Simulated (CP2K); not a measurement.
# KF (SMILES [F][K]): HF/3-21G, part 2 of 2

CP2K 2026.2. The steps go on from the part before.

## 3. The doublet cation

The input, calc.inp:

```
&GLOBAL
 PROJECT_NAME calc
 RUN_TYPE ENERGY
 PRINT_LEVEL MEDIUM
&END GLOBAL

&FORCE_EVAL
 METHOD Quickstep
 &DFT
  BASIS_SET_FILE_NAME ./3_21g.basis
  POTENTIAL_FILE_NAME POTENTIAL
  CHARGE 1
  MULTIPLICITY 2
  UNRESTRICTED_KOHN_SHAM T
  &QS
   METHOD GAPW
   EPS_DEFAULT 1.0E-10
  &END QS
  &MGRID
   CUTOFF 280
   REL_CUTOFF 50
   NGRIDS 4
  &END MGRID
  &POISSON
   PERIODIC NONE
   POISSON_SOLVER MULTIPOLE
  &END POISSON
  &SCF
   SCF_GUESS ATOMIC
   EPS_SCF 1.0E-06
   MAX_SCF 30
   &OT ON
    MINIMIZER DIIS
    PRECONDITIONER FULL_ALL
   &END OT
   &OUTER_SCF
    EPS_SCF 1.0E-06
    MAX_SCF 10
   &END OUTER_SCF
  &END SCF
  &XC
   &XC_FUNCTIONAL NONE
   &END XC_FUNCTIONAL
   &HF
    FRACTION 1
    &SCREENING
     EPS_SCHWARZ 1.0E-10
     SCREEN_ON_INITIAL_P F
    &END SCREENING
    &INTERACTION_POTENTIAL
     POTENTIAL_TYPE COULOMB
    &END INTERACTION_POTENTIAL
    &MEMORY
     MAX_MEMORY 1050
    &END MEMORY
   &END HF
  &END XC
  &PRINT
   &MOMENTS
    PERIODIC F
    REFERENCE COM
    MAX_MOMENT 1
   &END MOMENTS
   &MO_CUBES
    NLUMO 3
    NHOMO -1
    WRITE_CUBE F
   &END MO_CUBES
   &LOWDIN ON
   &END LOWDIN
   &HIRSHFELD OFF
   &END HIRSHFELD
  &END PRINT
 &END DFT
 &SUBSYS
  &CELL
   ABC [angstrom] 11.3 10.1 10.3
   PERIODIC NONE
  &END CELL
  &COORD
   F      0.946100    -0.362400     0.470400
   K     -0.916600     0.302200    -0.466300
  &END COORD
  &TOPOLOGY
   &CENTER_COORDINATES
   &END CENTER_COORDINATES
  &END TOPOLOGY
  &KIND F
   BASIS_SET 3-21G
   POTENTIAL ALL
   LEBEDEV_GRID 194
   RADIAL_GRID 100
  &END KIND
  &KIND K
   BASIS_SET 3-21G
   POTENTIAL ALL
   LEBEDEV_GRID 194
   RADIAL_GRID 100
  &END KIND
 &END SUBSYS
&END FORCE_EVAL
```

Command:

```
$ OMP_NUM_THREADS=1 cp2k.psmp -i calc.inp -o calc.out
```

Standard output:

```text
CP2K| version string:                                       CP2K version 2026.2
 CP2K| Input file name                                                  calc.inp

 GLOBAL| Basis set file name                                       ./3_21g.basis
 GLOBAL| Potential file name                                           POTENTIAL
 GLOBAL| Coordinate file name                                      __STD_INPUT__
 GLOBAL| Method name                                                        CP2K
 GLOBAL| Project name                                                       calc
 GLOBAL| Run type                                                         ENERGY
 GLOBAL| FFT library                                                       FFTW3
 GLOBAL| Diagonalization library                                       ScaLAPACK
 GLOBAL| Global print level                                               MEDIUM
 GLOBAL| Total number of message passing processes                             1
 GLOBAL| Number of threads for this process                                    1
 GLOBAL| CPU model name                                                  UNKNOWN

 CELL| Volume [angstrom^3]:                                          1175.539000
 CELL| Vector a [angstrom]:      11.300     0.000     0.000   |a| =    11.300000
 CELL| Vector b [angstrom]:       0.000    10.100     0.000   |b| =    10.100000
 CELL| Vector c [angstrom]:       0.000     0.000    10.300   |c| =    10.300000
 CELL| Angle (b,c), alpha [degree]:                                    90.000000
 CELL| Angle (a,c), beta  [degree]:                                    90.000000
 CELL| Angle (a,b), gamma [degree]:                                    90.000000
 CELL| Numerically orthorhombic:                                             YES
 CELL| Periodicity                                                          NONE

 GENERATE|  Preliminary Number of Bonds generated:                             0
 GENERATE|  Achieved consistency in connectivity generation.

 PW_GRID| Information for grid number                                          1
 PW_GRID| Cutoff [a.u.]                                                     24.9
 PW_GRID| spherical cutoff:                                                   NO
 PW_GRID|   Bounds   1              0      49                Points:          50
 PW_GRID|   Bounds   2              0      49                Points:          50
 PW_GRID|   Bounds   3              0      49                Points:          50
 PW_GRID| Volume element (a.u.^3)  0.6346E-01     Volume (a.u.^3)      7932.9305
 PW_GRID| Grid span                                                    HALFSPACE

 DFT| Spin unrestricted (spin-polarized) Kohn-Sham calculation               UKS
 DFT| Multiplicity                                                             2
 DFT| Number of spin states                                                    2
 DFT| Charge                                                                   1
 DFT| Self-interaction correction (SIC)                                       NO
 DFT| Cutoffs: density                                              1.000000E-10
 DFT|          gradient                                             1.000000E-10
 DFT|          tau                                                  1.000000E-10
 DFT|          cutoff_smoothing_range                               0.000000E+00
 DFT| XC density smoothing                                                  NONE
 DFT| XC derivatives                                                          PW

 FUNCTIONAL| NO EXCHANGE-CORRELATION FUNCTIONAL USED.

 QS| Method:                                                                GAPW
 QS| Density plane wave grid type                        NON-SPHERICAL FULLSPACE
 QS| Number of grid levels:                                                    4
 QS| Density cutoff [a.u.]:                                                140.0
 QS| Multi grid cutoff [a.u.]: 1) grid level                               140.0
 QS|                           2) grid level                                46.7
 QS|                           3) grid level                                15.6
 QS|                           4) grid level                                 5.2
 QS| Grid level progression factor:                                          3.0
 QS| Relative density cutoff [a.u.]:                                        25.0
 QS| Interaction thresholds: eps_pgf_orb:                                1.0E-05
 QS|                         eps_filter_matrix:                          0.0E+00
 QS|                         eps_core_charge:                            1.0E-12
 QS|                         eps_rho_gspace:                             1.0E-10
 QS|                         eps_rho_rspace:                             1.0E-10
 QS|                         eps_gvg_rspace:                             1.0E-05
 QS|                         eps_ppl:                                    1.0E-02
 QS|                         eps_ppnl:                                   1.0E-07
 QS| GAPW|      One center basis from orbital basis primitives
 QS| GAPW|                   eps_fit:                                    1.0E-04
 QS| GAPW|                   eps_iso:                                    1.0E-12
 QS| GAPW|                   eps_svd:                                    1.0E-08
 QS| GAPW|                   eps_cpc:                                    1.0E-10
 QS| GAPW|   atom-r-grid: quadrature:                                     GC_LOG
 QS| GAPW|      atom-s-grid:  max l :                                          2
 QS| GAPW|      max_l_rho0 :                                                   2

 ATOMIC KIND INFORMATION
[... 178 lines left out ...]
  Step     Update method      Time    Convergence         Total energy    Change
[... 4 lines left out ...]
  Decoupling Energy:                                               0.0822867219
[... 3 lines left out ...]
  Decoupling Energy:                                               0.0804959215
[... 3 lines left out ...]
  Decoupling Energy:                                               0.0798979507
[... 3 lines left out ...]
  Decoupling Energy:                                               0.0794563402
[... 3 lines left out ...]
  Decoupling Energy:                                               0.0782715281
[... 3 lines left out ...]
  Decoupling Energy:                                               0.0782261745
[... 3 lines left out ...]
  Decoupling Energy:                                               0.0780545928
[... 3 lines left out ...]
  Decoupling Energy:                                               0.0778793239
[... 3 lines left out ...]
  Decoupling Energy:                                               0.0777817015
[... 3 lines left out ...]
  Decoupling Energy:                                               0.0777407503
[... 3 lines left out ...]
  Decoupling Energy:                                               0.0776318502
[... 3 lines left out ...]
  Decoupling Energy:                                               0.0776196091
[... 3 lines left out ...]
  Decoupling Energy:                                               0.0775167214
[... 3 lines left out ...]
  Decoupling Energy:                                               0.0775083465
[... 3 lines left out ...]
  Decoupling Energy:                                               0.0773903724
[... 14 lines left out ...]
  Hartree energy:                                              63.59471117682945
[... 1 line left out ...]
  Hartree-Fock Exchange energy:                               -42.32863154077913
[... 6 lines left out ...]
  outer SCF iter =    1 RMS gradient =   0.82E-02 energy =       -694.5788564770
[... 14 lines left out ...]
  Decoupling Energy:                                               0.0773844551
[... 3 lines left out ...]
  Decoupling Energy:                                               0.0771630624
[... 3 lines left out ...]
  Decoupling Energy:                                               0.0771863580
[... 3 lines left out ...]
  Decoupling Energy:                                               0.0771831943
[... 3 lines left out ...]
  Decoupling Energy:                                               0.0771835950
[... 3 lines left out ...]
  Decoupling Energy:                                               0.0771831428
[... 3 lines left out ...]
  Decoupling Energy:                                               0.0771831030
[... 3 lines left out ...]
  Decoupling Energy:                                               0.0771829836
[... 3 lines left out ...]
  Decoupling Energy:                                               0.0771793564
[... 3 lines left out ...]
  Decoupling Energy:                                               0.0771756907
[... 3 lines left out ...]
  Decoupling Energy:                                               0.0771757561
[... 3 lines left out ...]
  Decoupling Energy:                                               0.0771756964
[... 3 lines left out ...]
  Decoupling Energy:                                               0.0771756856
[... 3 lines left out ...]
  Decoupling Energy:                                               0.0771756777
[... 2 lines left out ...]
  *** SCF run converged in    27 steps ***

  Electronic density on regular grids:        -16.0352117268       10.9647882732
  Core density on regular grids:               28.0000000000        0.0000000000
  Hard and soft densities (Lebedev):          -27.5269779146      -16.5621884991
  Total Rho_soft + Rho1_hard - Rho1_soft      -27.0000011423
  Total charge density (r-space):               0.9999988577
  Total Rho_soft + Rho0_soft (g-space):         0.9999986947

  Overlap energy of the core charge distribution:               0.00000000000000
  Self energy of the core charge distribution:               -359.15393926072323
  Core Hamiltonian energy:                                   -357.21193164109422
  Hartree energy:                                              63.20418490982416
  Exchange-correlation energy:                                  0.00000000000000
  Hartree-Fock Exchange energy:                               -42.59168638316405

  GAPW| Exc from hard and soft atomic rho1:                     0.00000000000000
  GAPW| local Eh = 1 center integrals:                          0.91565235460257

  Total energy:                                              -694.83772002055491

  outer SCF iter =    2 RMS gradient =   0.52E-06 energy =       -694.8377200206
  outer SCF loop converged in   2 iterations or   57 steps

  Integrated spin density:                                          0.9999995908
  Integrated absolute spin density:                                 1.0102580181
  Ideal and single determinant S**2 :                    0.750000       0.750474

 !-----------------------------------------------------------------------------!
                     Mulliken Population Analysis

 #  Atom  Element  Kind  Atomic population (alpha,beta) Net charge  Spin moment
       1     F        1         4.989173     3.986936     0.023891     1.002236
       2     K        2         9.010827     9.013064     0.976109    -0.002236
 # Total charge and spin       14.000000    13.000000     1.000000     1.000000

 !-----------------------------------------------------------------------------!

 LOWDIN POPULATION ANALYSIS

 #  Atom  Element  Kind  Atomic population (alpha,beta) Net charge  Spin moment
       1     F        1         4.962276     3.960718     0.077006     1.001559
       2     K        2         9.037724     9.039282     0.922994    -0.001559
 # Total charge and spin       14.000000    13.000000     1.000000     1.000000

 ELECTRIC/MAGNETIC MOMENTS
  Reference Point [Bohr]             10.06804122      9.76037286      9.42588497
  Charges
    Electronic=    -27.00000000    Core=    28.00000000    Total=     1.00000000
  Dipoles are based on the traditional operator.
  Dipole moment [Debye]
    X= -0.2804749E+01 Y=  0.1000894E+01 Z= -0.1410859E+01  Total=      3.2952887

  Eigenvalues of the occupied subspace spin            1
 ---------------------------------------------
    -132.82542828    -26.48475042    -14.62338185    -11.63932290
     -11.63923978    -11.63922454     -1.95686004     -1.86560317
      -1.16822524     -1.15803718     -1.15687146     -1.03207746
      -0.93261272     -0.92442696
 Fermi Energy [eV] :  -25.154937

  Eigenvalues of the occupied subspace spin            2
 ---------------------------------------------
    -132.82542786    -26.44092358    -14.62338654    -11.63926340
     -11.63925897    -11.63924557     -1.95431232     -1.68192699
      -1.16430754     -1.15686199     -1.15678137     -0.87881292
      -0.87301157
 Fermi Energy [eV] :  -23.755853

  Using OT eigensolver for additional unoccupied orbitals spin            1
  Lowest Eigenvalues of the unoccupied subspace spin            1
 -----------------------------------------------------
 OT| Eigensolver reached convergence in 87 iterations
      -0.14251278     -0.10726773     -0.10552660

  Using OT eigensolver for additional unoccupied orbitals spin            2
  Lowest Eigenvalues of the unoccupied subspace spin            2
 -----------------------------------------------------
 OT| Eigensolver reached convergence in 93 iterations
      -0.14203307     -0.13827548     -0.10556908

 HOMO - LUMO gap [eV] :   21.276967
 HOMO - LUMO gap [eV] :   19.890936

 ENERGY| Total FORCE_EVAL ( QS ) energy [hartree]           -694.837720020554912

 MEMORY| Estimated peak process memory [MiB]                                 634

 -------------------------------------------------------------------------------
 ----                             MULTIGRID INFO                            ----
 -------------------------------------------------------------------------------
 count for grid        1:           3136          cutoff [a.u.]          140.00
 count for grid        2:            277          cutoff [a.u.]           46.67
 count for grid        3:            277          cutoff [a.u.]           15.56
 count for grid        4:             84          cutoff [a.u.]            5.19
 total gridlevel count  :           3774

 -------------------------------------------------------------------------------
 -                                                                             -
 -                                T I M I N G                                  -
 -                                                                             -
 -------------------------------------------------------------------------------
 SUBROUTINE                       CALLS  ASD         SELF TIME        TOTAL TIME
                                MAXIMUM       AVERAGE  MAXIMUM  AVERAGE  MAXIMUM
 CP2K                                 1  1.0    0.022    0.022   26.877   26.877
 qs_energies                          1  2.0    0.000    0.000   26.534   26.534
 scf_env_do_scf                       1  3.0    0.000    0.000   25.466   25.466
 scf_env_do_scf_inner_loop           57  4.0    0.004    0.004   24.512   24.512
 fft_wrap_pw1pw2                   1150  9.3    0.015    0.015   19.687   19.687
 fft_wrap_pw1pw2_140                460 10.1    0.140    0.140   18.107   18.107
 qs_ks_update_qs_env                 59  5.0    0.000    0.000   14.052   14.052
 rebuild_ks_matrix                   57  6.0    0.000    0.000   14.049   14.049
 qs_ks_build_kohn_sham_matrix        57  7.0    0.008    0.008   14.049   14.049
 fft3d_s                           1151 11.3   11.386   11.386   11.398   11.398
 qs_rho_update_rho_low               58  5.0    0.001    0.001   10.792   10.792
 calculate_rho_elec                 116  6.0    0.508    0.508   10.784   10.784
 density_rs2pw                      116  7.0    0.005    0.005    9.986    9.986
 pw_gather_s                        635 10.7    6.513    6.513    6.513    6.513
 sum_up_and_integrate                57  8.0    0.001    0.001    6.465    6.465
 -------------------------------------------------------------------------------

 -------------------------------------------------------------------------------
```

Run time: 27 s. Hardware: 1 thread of Arm Neoverse V1, shared host; peak memory 0.62 GiB.

## 4. Summary of results

The summary covers parts 1 to 2.

At HF/3-21G:

```
                                          quantity          value
                          singlet KF: total energy  -695.03155 Eh
                         singlet KF: dipole moment         9.25 D
                           singlet KF: HOMO energy       -8.17 eV
                           singlet KF: LUMO energy        0.01 eV
                         singlet KF: HOMO–LUMO gap        8.19 eV
                      doublet cation: total energy  -694.83772 Eh
doublet cation: HOMO energy (highest over α and β)      -23.76 eV
 doublet cation: LUMO energy (lowest over α and β)       -3.88 eV
                              doublet cation: ⟨S²⟩          0.750
vertical ionisation energy (to the doublet cation)       5.274 eV
```

**Reading.** The vertical ionisation energy comes to 5.27 eV (122 kcal/mol). The negative HOMO energy of the first species, 8.17 eV, lies 2.90 eV above that difference.
